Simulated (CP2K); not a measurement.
# C2H4BClO (SMILES BOC(=C)Cl): PM3

Aim: the energy difference between two shapes of C2H4BClO at PM3, from 2 runs. 

The results are computed with CP2K 2026.2.

4 further runs of the same task are left out: 4 set aside as unsound or not needed.

## Step 1: The molecule

C2H4BClO: 9 atoms, total charge 0, spin state singlet. As SMILES, `BOC(=C)Cl`. The coordinates come from a GFN2-xTB relaxation. This is one conformer, not always the lowest.

Bond lengths: B1–O2 1.335 Å, O2–C3 1.335 Å, C3–C4 1.326 Å, C3–Cl5 1.742 Å, B1–H6 1.171 Å, B1–H7 1.175 Å, C4–H8 1.075 Å, C4–H9 1.072 Å. Angles: B1–O2–C3 131.5°, O2–C3–C4 122.3°, O2–C3–Cl5 117.8°, C4–C3–Cl5 120.0°, O2–B1–H6 114.0°, O2–B1–H7 123.7°, C3–C4–H8 120.0°, C3–C4–H9 121.5°, H6–B1–H7 122.3°, H8–C4–H9 118.5°.

## Step 2: Energy and forces at PM3

File molecule.xyz:

```xyz
9

B     -0.250960     1.736880    -0.603220
O     -0.196140     0.692630     0.226660
C      0.103680    -0.591060     0.015020
C      0.146100    -1.479800     0.997920
Cl     0.443570    -1.085850    -1.620080
H     -0.555240     2.741520    -0.084320
H     -0.016190     1.669010    -1.752880
H     -0.062590    -1.175170     2.007380
H      0.387780    -2.508160     0.813520
```

File qs.inp:

```
&GLOBAL
  PROJECT qs
  RUN_TYPE ENERGY_FORCE
  PRINT_LEVEL MEDIUM
&END GLOBAL

&FORCE_EVAL
  METHOD QUICKSTEP
  &DFT
    CHARGE 0
    MULTIPLICITY 1
    # Quickstep
    &QS
      METHOD PM3
      EPS_DEFAULT 1.0E-10
      &SE
        &COULOMB
          CUTOFF [angstrom] 50
          RC_RANGE [angstrom] 0
        &END COULOMB
        &EXCHANGE
          CUTOFF [angstrom] 50
          RC_RANGE [angstrom] 0
        &END EXCHANGE
      &END SE
    &END QS
    # cluster boundary conditions
    &POISSON
      PERIODIC NONE
      POISSON_SOLVER ANALYTIC
    &END POISSON
    # SCF settings
    &SCF
      SCF_GUESS ATOMIC
      EPS_SCF 1.0E-06
      MAX_SCF 50
      &OT ON
        MINIMIZER DIIS
        PRECONDITIONER FULL_ALL
      &END OT
      &OUTER_SCF
        EPS_SCF 1.0E-06
        MAX_SCF 5
      &END OUTER_SCF
    &END SCF
    # extra output
    &PRINT
      &MOMENTS
        PERIODIC F
        REFERENCE COM
        MAX_MOMENT 1
      &END MOMENTS
      &MO_CUBES
        NLUMO 3
        NHOMO -1
        WRITE_CUBE F
      &END MO_CUBES
      &HIRSHFELD OFF
      &END HIRSHFELD
    &END PRINT
  &END DFT
  &SUBSYS
    &CELL
      ABC [angstrom] 17 21.2 19.8
      PERIODIC NONE
    &END CELL
    &TOPOLOGY
      COORD_FILE_NAME molecule.xyz
      COORD_FILE_FORMAT XYZ
      &CENTER_COORDINATES
      &END CENTER_COORDINATES
    &END TOPOLOGY
  &END SUBSYS
  # extra output
  &PRINT
    &FORCES ON
    &END FORCES
  &END PRINT
&END FORCE_EVAL
```

Command:

```sh
OMP_NUM_THREADS=1 cp2k.psmp -i qs.inp > qs.out 2>&1
```

What it wrote:

```text
CP2K| version string:                                       CP2K version 2026.2
[...]
 GLOBAL| Method name                                                        CP2K
[...]
 GLOBAL| Run type                                                   ENERGY_FORCE
[...]
                             - Atoms:                                          9
[...]
                             - Spherical basis functions:                     24
[...]
 Number of electrons:                                                         28
[...]
     1 OT DIIS     0.15E+00    0.0     0.27370596       -30.8175184686 -3.08E+01
[...]
     4 OT DIIS     0.15E+00    0.0     0.00000071       -35.5239253163 -6.55E-10
  *** SCF run converged in     4 steps ***
  Core-core repulsion energy [eV]:                           1916.10864642857655
  Core Hamiltonian energy [eV]:                             -1488.14134511628731
  Two-electron integral energy [eV]:                        -2789.24493836962210
  Electronic energy [eV]:                                   -2882.76381430109814
  Total energy [eV]:                                         -966.65516787252159
  Atomic reference energy [eV]:                               964.98286963408702
  Heat of formation [kcal/mol]:                               -38.56411657204878
[...]
 SE_DIPOLE| Moment [Debye]         -0.03179298       0.00170523      -0.01500332
 SE_DIPOLE| Derivative [a.u.]       0.00000000       0.00000000       0.00000000
 *** WARNING in qs_scf_post_se.F:140 :: Printing of MO cube files not ***
 *** implemented for Semi-Empirical method.                           ***
 ENERGY| Total FORCE_EVAL ( QS ) energy [hartree]            -35.523925316309899
 FORCES| Atomic forces [hartree/bohr]
 FORCES|   Atom     x               y               z               |f|
 FORCES|      1  5.54819742E-03 -1.19795745E-02 -1.63024673E-02   2.09776819E-02
 FORCES|      2 -1.17635864E-02  1.89507129E-02  4.10380531E-02   4.67079574E-02
 FORCES|      3  9.60316339E-03 -1.39533866E-02 -3.90952884E-02   4.26070337E-02
 FORCES|      4 -1.58995590E-03  4.32836044E-03  5.35295479E-03   7.06518144E-03
 FORCES|      5 -1.09880776E-03  2.34472225E-03  3.97822517E-03   4.74672270E-03
 FORCES|      6 -2.24446555E-03  8.19859551E-03  3.10455735E-03   9.04946796E-03
 FORCES|      7  8.64209525E-04  2.85701799E-03 -7.74421447E-03   8.29953419E-03
 FORCES|      8 -7.82969627E-04 -2.54548435E-03  9.03223121E-03   9.41667312E-03
 FORCES|      9  1.46421492E-03 -8.20096369E-03  6.35948536E-04   8.35488847E-03
 FORCES| Sum     2.18575158E-16 -4.71844785E-16 -1.01307851E-15
 FORCES| Total atomic force                                       1.13874522E-15
[...]
```

It took 0.95 s on 1 thread of Arm Neoverse N1, shared host; peak memory 0.14 GiB.

## Step 3: The distorted shape, same level

File molecule.xyz:

```xyz
9

B     -0.267584     1.738355    -0.586523
O     -0.179473     0.718540     0.229446
C      0.111552    -0.588909     0.034438
C      0.165362    -1.489238     0.965932
Cl     0.429993    -1.090555    -1.619461
H     -0.566594     2.718638    -0.053425
H     -0.019424     1.691413    -1.771895
H     -0.101870    -1.168779     1.979886
H      0.348566    -2.510677     0.796696
```

File run.inp:

```
&GLOBAL
  PROJECT_NAME run
  RUN_TYPE ENERGY_FORCE
  PRINT_LEVEL MEDIUM
&END GLOBAL
&FORCE_EVAL
  METHOD QS
  &DFT
    &QS
      METHOD PM3
      EPS_DEFAULT 1.0E-10
      &SE
        &COULOMB
          CUTOFF [angstrom] 50
          RC_RANGE [angstrom] 0
        &END COULOMB
        &EXCHANGE
          CUTOFF [angstrom] 50
          RC_RANGE [angstrom] 0
        &END EXCHANGE
      &END SE
    &END QS
    &POISSON
      PERIODIC NONE
      POISSON_SOLVER ANALYTIC
    &END POISSON
    ! SCF settings
    &SCF
      SCF_GUESS ATOMIC
      EPS_SCF 1.0E-06
      MAX_SCF 50
      &OT
        MINIMIZER DIIS
        PRECONDITIONER FULL_ALL
      &END OT
      &OUTER_SCF
        EPS_SCF 1.0E-06
        MAX_SCF 5
      &END OUTER_SCF
    &END SCF
    &PRINT
      &MOMENTS
        PERIODIC F
        REFERENCE COM
        MAX_MOMENT 1
      &END MOMENTS
      &MO_CUBES
        NLUMO 3
        NHOMO -1
        WRITE_CUBE F
      &END MO_CUBES
      &HIRSHFELD OFF
      &END HIRSHFELD
    &END PRINT
  &END DFT
  ! atoms, cell and kinds
  &SUBSYS
    ! vacuum box
    &CELL
      ABC 17 21.2 19.8
      PERIODIC NONE
    &END CELL
    &TOPOLOGY
      COORD_FILE_NAME molecule.xyz
      COORD_FILE_FORMAT XYZ
      &CENTER_COORDINATES
      &END CENTER_COORDINATES
    &END TOPOLOGY
  &END SUBSYS
  &PRINT
    &FORCES ON
    &END FORCES
  &END PRINT
&END FORCE_EVAL
```

Command:

```sh
OMP_NUM_THREADS=1 cp2k.psmp -i run.inp -o run.out
```

What it wrote:

```text
CP2K| version string:                                       CP2K version 2026.2
[...]
 GLOBAL| Method name                                                        CP2K
[...]
 GLOBAL| Run type                                                   ENERGY_FORCE
[...]
                             - Atoms:                                          9
[...]
                             - Spherical basis functions:                     24
[...]
 Number of electrons:                                                         28
[...]
     1 OT DIIS     0.15E+00    0.0     0.27428849       -30.8061886645 -3.08E+01
[...]
     4 OT DIIS     0.15E+00    0.0     0.00000067       -35.5178740759 -5.76E-10
  *** SCF run converged in     4 steps ***
  Core-core repulsion energy [eV]:                           1916.61305703459743
  Core Hamiltonian energy [eV]:                             -1488.39557764367692
  Two-electron integral energy [eV]:                        -2789.41596927767978
  Electronic energy [eV]:                                   -2883.10356228251703
  Total energy [eV]:                                         -966.49050524791949
  Atomic reference energy [eV]:                               964.98286963408702
  Heat of formation [kcal/mol]:                               -34.76690594043202
[...]
 SE_DIPOLE| Moment [Debye]          0.11822234       0.16685448      -0.25443775
 SE_DIPOLE| Derivative [a.u.]       0.00000000       0.00000000       0.00000000
 *** WARNING in qs_scf_post_se.F:140 :: Printing of MO cube files not ***
 *** implemented for Semi-Empirical method.                           ***
 ENERGY| Total FORCE_EVAL ( QS ) energy [hartree]            -35.517874075931417
 FORCES| Atomic forces [hartree/bohr]
 FORCES|   Atom     x               y               z               |f|
 FORCES|      1  1.18762129E-02 -5.75017494E-03 -4.86254668E-02   5.03839753E-02
 FORCES|      2 -7.43525690E-03 -1.24078305E-02  5.48440169E-02   5.67195160E-02
 FORCES|      3  8.39910382E-03  2.39818445E-02 -7.72069999E-02   8.12809611E-02
 FORCES|      4 -1.52749471E-02  1.41885883E-03  5.51479837E-02   5.72419188E-02
 FORCES|      5 -1.02002084E-03  4.96863389E-03  4.02946446E-03   6.47798958E-03
 FORCES|      6 -4.81233430E-03  1.54401675E-02  7.11456927E-03   1.76684586E-02
 FORCES|      7 -3.40310664E-03  2.96911839E-03  7.98919245E-03   9.17736317E-03
 FORCES|      8  5.25593618E-03 -8.43155425E-03 -5.42723059E-04   9.95040303E-03
 FORCES|      9  6.41441290E-03 -2.21890634E-02 -2.75003696E-03   2.32607380E-02
 FORCES| Sum    -5.55111512E-17 -2.77555756E-16 -7.07767178E-16
 FORCES| Total atomic force                                       7.62268368E-16
[...]
```

Run time: 0.99 s. Hardware: 1 thread of Arm Neoverse N1, shared host; peak memory 0.14 GiB.

## Step 4: What came out

Level: PM3.

```
                                                  quantity           value
                                 first shape: total energy    -35.52393 Eh
                                first shape: dipole moment          0.04 D
    first shape: heat of formation at this unrelaxed shape  -38.6 kcal/mol
                     first shape: largest force on an atom      2.402 eV/Å
                             distorted shape: total energy    -35.51787 Eh
                            distorted shape: dipole moment          0.33 D
distorted shape: heat of formation at this unrelaxed shape  -34.8 kcal/mol
                 distorted shape: largest force on an atom      4.180 eV/Å
                    energy change with the atoms displaced        0.165 eV
```

In words: With the atoms displaced the energy rises by 0.16 eV (15.9 kJ/mol). The first shape isn't relaxed at this level, so the change isn't measured from a minimum. The largest force (first shape) is 2.40 eV/Å: the shape isn't a stationary point for this species at this level.
